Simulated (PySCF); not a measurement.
# LrSF: relaxation and vibrations of the singlet

Where does singlet LrSF go from a bent start, is the end point a minimum, and what are its modes, charges and moments?

Program: PySCF 2.14.0. Level of theory: PBE0, basis Lr Stuttgart RSC 1997 with ECP60, S def2-SVP, F def2-SVP, scalar-relativistic core potentials, no spin–orbit coupling, density fitting. These are calculated values, not measurements.

### 1 Where the work starts

3 atoms, charge 0, spin multiplicity 1.

Bond lengths: Lr1–S2 2.350 Å, Lr1–F3 2.250 Å. Angles: S2–Lr1–F3 110.0°.

```xyz
3
charge 0 multiplicity 1
Lr    0.0000    0.0000    0.0000
S    -1.9250    0.0000    1.3479
F     1.8431    0.0000    1.2905
```

### 2 First SCF at the start

One driver script runs all steps and calls PySCF; scf.py shows how it sets up the SCF of each step. The optimiser is the driver's own. After this first run the driver tries any further starts and a stability analysis.

Contents of scf.py:

```python
from pyscf import gto, scf, dft
mol = gto.M(atom='''
Lr     0.000000     0.000000     0.000000
S     -1.925000     0.000000     1.347900
F      1.843100     0.000000     1.290500''',
    basis={'Lr': 'Stuttgart RSC 1997', 'S': 'def2-SVP', 'F': 'def2-SVP'},
    ecp={'Lr': 'Stuttgart RSC 1997'},
    charge=0, spin=0)
mf = dft.RKS(mol, xc='PBE0')
mf.grids.atom_grid = (50, 194)
aux = {'Lr': 'AutoAux', 'S': 'def2-universal-JKFIT', 'F': 'def2-universal-JKFIT'}  # AutoAux: made from the orbital basis by basis_set_exchange (get_aux=1)
mf = mf.density_fit(auxbasis=aux)
mf.conv_tol = 1e-08
mf.diis_space = 10
mf.max_cycle = 60
mf.verbose = 4
# dm0: spherical densities of the free atoms in this basis, scaled to the electron count
mf.kernel(dm0)
```

On the command line:

```console
> OMP_NUM_THREADS=2 python axn.py task.json out
```

The program printed (excerpt; [...] marks lines left out):

```text
[... the frontier levels of the middle cycles are left out ...]
init E= -1506.26910158805
  HOMO = -0.329479832274127  LUMO = -0.191802040485911  gap/eV = 3.74640
cycle= 1 E= -1505.84233761873  delta_E= 0.427  |g|= 2.89  |ddm|= 3.23
  HOMO = -0.116287212096902  LUMO = -0.10724409301141  gap/eV = 0.24608
cycle= 2 E= -1502.65606270106  delta_E= 3.19  |g|= 7.71  |ddm|= 4.97
  HOMO = -0.251972190143341  LUMO = -0.127125035262869  gap/eV = 3.39726
cycle= 3 E= -1506.22846042191  delta_E= -3.57  |g|= 0.544  |ddm|= 3.98
cycle= 4 E= -1506.25320620894  delta_E= -0.0247  |g|= 0.158  |ddm|= 0.638
cycle= 5 E= -1506.25168448818  delta_E= 0.00152  |g|= 0.195  |ddm|= 0.468
cycle= 6 E= -1506.26112932041  delta_E= -0.00944  |g|= 0.0198  |ddm|= 0.261
cycle= 7 E= -1506.26117889374  delta_E= -4.96e-05  |g|= 0.0112  |ddm|= 0.0173
cycle= 8 E= -1506.26120826528  delta_E= -2.94e-05  |g|= 0.00222  |ddm|= 0.013
cycle= 9 E= -1506.26120982557  delta_E= -1.56e-06  |g|= 0.000823  |ddm|= 0.00374
cycle= 10 E= -1506.26121019326  delta_E= -3.68e-07  |g|= 0.000275  |ddm|= 0.00268
cycle= 11 E= -1506.26121023588  delta_E= -4.26e-08  |g|= 8.96e-05  |ddm|= 0.000946
cycle= 12 E= -1506.26121024183  delta_E= -5.95e-09  |g|= 2.86e-05  |ddm|= 0.000384
  HOMO = -0.239422833925172  LUMO = -0.134245276729758  gap/eV = 2.86203
Extra cycle  E= -1506.26121024186  delta_E= -2.86e-11  |g|= 4.7e-05  |ddm|= 0.000116
converged SCF energy = -1506.26121024186
```

This step, with its further starts and checks, ran for 22 s (2 threads of Arm Neoverse V2, shared host).

Energies from each starting density:

```
                      start   energy (Eh)
    the minimal-basis guess  -1506.261210
a thermally smeared density  -1506.261210
      a smeared PBE density  -1506.261210
```

No lower closed-shell solution turned up from the other starts or in the test of internal stability.

### 3 Relaxing the singlet from the bent start

The program finds Cs symmetry in the start, which this walk keeps. Threshold on the gradient: 0.0003 Eh/bohr, with a further test on the energy change.

scf.py, as its differences from that of step 2:

```diff
@@ -3,3 +3,3 @@
-Lr     0.000000     0.000000     0.000000
-S     -1.925000     0.000000     1.347900
-F      1.843100     0.000000     1.290500''',
+Lr     0.084740     0.000000    -0.215959
+S     -1.840260     0.000000     1.131941
+F      1.927840     0.000000     1.074541''',
@@ -17,2 +17 @@
-# dm0: spherical densities of the free atoms in this basis, scaled to the electron count
-mf.kernel(dm0)
+mf.kernel()
```

Energy and gradient, step by step:

```
step   energy (Eh)  change (kJ/mol)  largest symmetric gradient (Eh/bohr)
   0  -1506.261210             0.00                               0.05319
   1  -1506.280422           -50.44                               0.01681
   2  -1506.281035           -52.05                               0.01460
   3  -1506.281772           -53.98                               0.00145
   4  -1506.281798           -54.05                               0.00027
   5  -1506.281802           -54.06                               0.00001
```

The walk took 27 s.

After 5 steps and 54.1 kJ/mol it ends at Cs: Lr–F 1.984 Å, Lr–S 2.304 Å; F–Lr–S 110.0°.

### 4 Hessian and properties

On the finer grid the gradient is checked again; gradients at displacements of ±0.02 bohr then give force constants and infrared intensities.

scf.py, as its differences from that of step 3:

```diff
@@ -3,3 +3,3 @@
-Lr     0.084740     0.000000    -0.215959
-S     -1.840260     0.000000     1.131941
-F      1.927840     0.000000     1.074541''',
+Lr     0.098025     0.000000    -0.196212
+S     -1.824410     0.000000     1.074418
+F      1.705047     0.000000     0.969882''',
@@ -10 +10 @@
-mf.grids.atom_grid = (50, 194)
+mf.grids.atom_grid = (75, 302)
@@ -13 +13 @@
-mf.conv_tol = 1e-08
+mf.conv_tol = 1e-10
```

This SCF starts from the last density.

SCF at the final geometry:

```text
init E= -1506.28155783875
  HOMO = -0.230174410017402  LUMO = -0.120565020828225  gap/eV = 2.98262
cycle= 1 E= -1506.2815578387  delta_E= 5.02e-11  |g|= 2.13e-05  |ddm|= 2.11e-05
  HOMO = -0.230175073619789  LUMO = -0.120565571313761  gap/eV = 2.98263
cycle= 2 E= -1506.28155783851  delta_E= 1.86e-10  |g|= 4.12e-05  |ddm|= 3.84e-05
  HOMO = -0.230174584190903  LUMO = -0.120565154951725  gap/eV = 2.98262
cycle= 3 E= -1506.28155783877  delta_E= -2.57e-10  |g|= 1.17e-05  |ddm|= 2.47e-05
  HOMO = -0.230174593674492  LUMO = -0.120565190143488  gap/eV = 2.98262
cycle= 4 E= -1506.28155783877  delta_E= -7.73e-12  |g|= 1.62e-07  |ddm|= 3.84e-06
  HOMO = -0.230174645549261  LUMO = -0.120565190939619  gap/eV = 2.98263
Extra cycle  E= -1506.28155783878  delta_E= -1.36e-12  |g|= 2.84e-07  |ddm|= 8.14e-07
converged SCF energy = -1506.28155783878
```

The whole step took 77 s.

Geometry: Cs; Lr–F 1.986 Å, Lr–S 2.304 Å; F–Lr–S 110.6°.

Modes, for the most abundant isotopes:

```json
{"symmetry": "a'", "ω (cm⁻¹)": "140", "IR (km/mol)": "6.0", "type": "bend"}
{"symmetry": "a'", "ω (cm⁻¹)": "436", "IR (km/mol)": "35.9", "type": "stretch"}
{"symmetry": "a'", "ω (cm⁻¹)": "585", "IR (km/mol)": "85.7", "type": "stretch"}
```

Every mode is real; the point is a minimum.

Properties at this point:

* Dipole moment: 7.57 D
* Highest occupied level: -6.26 eV
* Lowest empty level: -3.28 eV
* Rotational constants: 0.318, 0.09577, 0.0736 cm⁻¹
* Zero-point energy: 6.9 kJ/mol
* Principal polarisabilities: 47.2, 48.8, 90.5 bohr³
* Principal traceless quadrupole moments about the centre of mass: -15.04, 3.62, 11.42 D Å
* Entropy at 298.15 K and 1 bar: 306.8 J/(mol K)
* Heat capacity Cp at 298.15 K: 51.5 J/(mol K)
* Enthalpy at 298.15 K above 0 K: 12.82 kJ/mol
* Rotational symmetry number: 1

Charges (e) and bond orders:

```json
{"atom": "Lr1", "Mulliken": "0.70", "Löwdin": "-0.05", "polar tensor": "1.40", "Mayer order to Lr1": "–"}
{"atom": "S2", "Mulliken": "-0.32", "Löwdin": "0.21", "polar tensor": "-0.73", "Mayer order to Lr1": "2.42"}
{"atom": "F3", "Mulliken": "-0.37", "Löwdin": "-0.16", "polar tensor": "-0.67", "Mayer order to Lr1": "1.10"}
```

Mulliken populations on Lr1 (outside its core potential): s 4.56, p 12.33, d 11.29, f 14.12.

### 5 Stability of the closed shell

At the lowest minimum the closed shell is tested against spin polarisation, on the (50, 194) grid. It is stable.

### 6 Outcome

```
                            quantity                                      value
                             minimum                                singlet, Cs
                            geometry  Lr–F 1.986 Å, Lr–S 2.304 Å; F–Lr–S 110.6°
                  wavenumbers (cm⁻¹)               140 (a'), 436 (a'), 585 (a')
                       dipole moment                                     7.57 D
highest occupied, lowest empty level                            -6.26, -3.28 eV
          polar-tensor charge of Lr1                                    +1.40 e
                   zero-point energy                                 6.9 kJ/mol
                 entropy at 298.15 K                            306.8 J/(mol K)
```

In words: The bent start keeps its Cs symmetry and ends in a minimum. The strongest infrared band lies at 585 cm⁻¹ (a', stretch). With 7.6 D the molecule is strongly polar. Only this shape and spin were tried, so other structures or states may lie lower. Spin–orbit coupling, left out here, can matter for elements this heavy.

The search up to here ran for 2.2 min (2 threads of Arm Neoverse V2, shared host).
